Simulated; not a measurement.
**ZrBeB: substituted relatives**

Computed with an electronic-structure code (DFT PBE, scalar-relativistic, plane waves, PAW, unless a step's input says otherwise).

### 1 The starting structure

Symmetry: P-6m2, No. 187, hexagonal system. Conventional cell: a = 3.413 Å, b = 3.413 Å, c = 3.486 Å, α = 90.00°, β = 90.00°, γ = 120.00°. Around Zr (site symmetry -6m2) lie 6 Be at 2.63 Å and 6 B at 2.63 Å. Around Be (site symmetry -6m2) lie 3 B at 1.97 Å. B (site symmetry -6m2) is surrounded by 3 Be at 1.97 Å and 6 Zr at 2.63 Å.

Structure file:

```
Zr Be B
1.0
     3.41336    0.00000    0.00000
    -1.70668    2.95605    0.00000
     0.00000    0.00000    3.48627
Zr Be B
1 1 1
Cartesian
  0.0000 0.0000 0.0000
  0.0000 1.9707 1.7431
  1.7067 0.9854 1.7431
```

It goes back to a database entry, which need not be the stable form.

It is the result of an earlier relaxation at this level (volume 11.73 Å³/atom; gap on the mesh: none (metal)).

### 2 Swap B → Al

ZrBeAl starts from the relaxed positions of ZrBeB, with all lengths scaled by 1.068 from the atoms' radii.

### 3 Probe: one point on a coarse mesh (ZrBeAl)

Contents of input.yaml:

```yaml
crystal:
  lattice:
    - [3.6463680126, 0.0, 0.0]
    - [-1.8231840063, 3.1578473304, 0.0]
    - [0.0, 0.0, 3.7242555153]
  atoms:
    - { symbol: Zr, position: [0.0, 0.0, 0.0] }
    - { symbol: Be, position: [0.3333333333, 0.6666666667, 0.5] }
    - { symbol: Al, position: [0.6666666667, 0.3333333333, 0.5] }
basis:
  ecutwfc: 420
kpoints:
  mp_grid: { grid: [6, 6, 6] }
hamiltonian:
  xc: pbe
scf:
  occupations: { method: gaussian, width: 0.1 }
output:
  forces: true
  stress: true
  eigenvalues: true
```

Q: Estimate wall time and peak memory on 1 thread of an x86-64 CPU, shared host.

About 2.1 s, with a peak of 0.36 GiB.
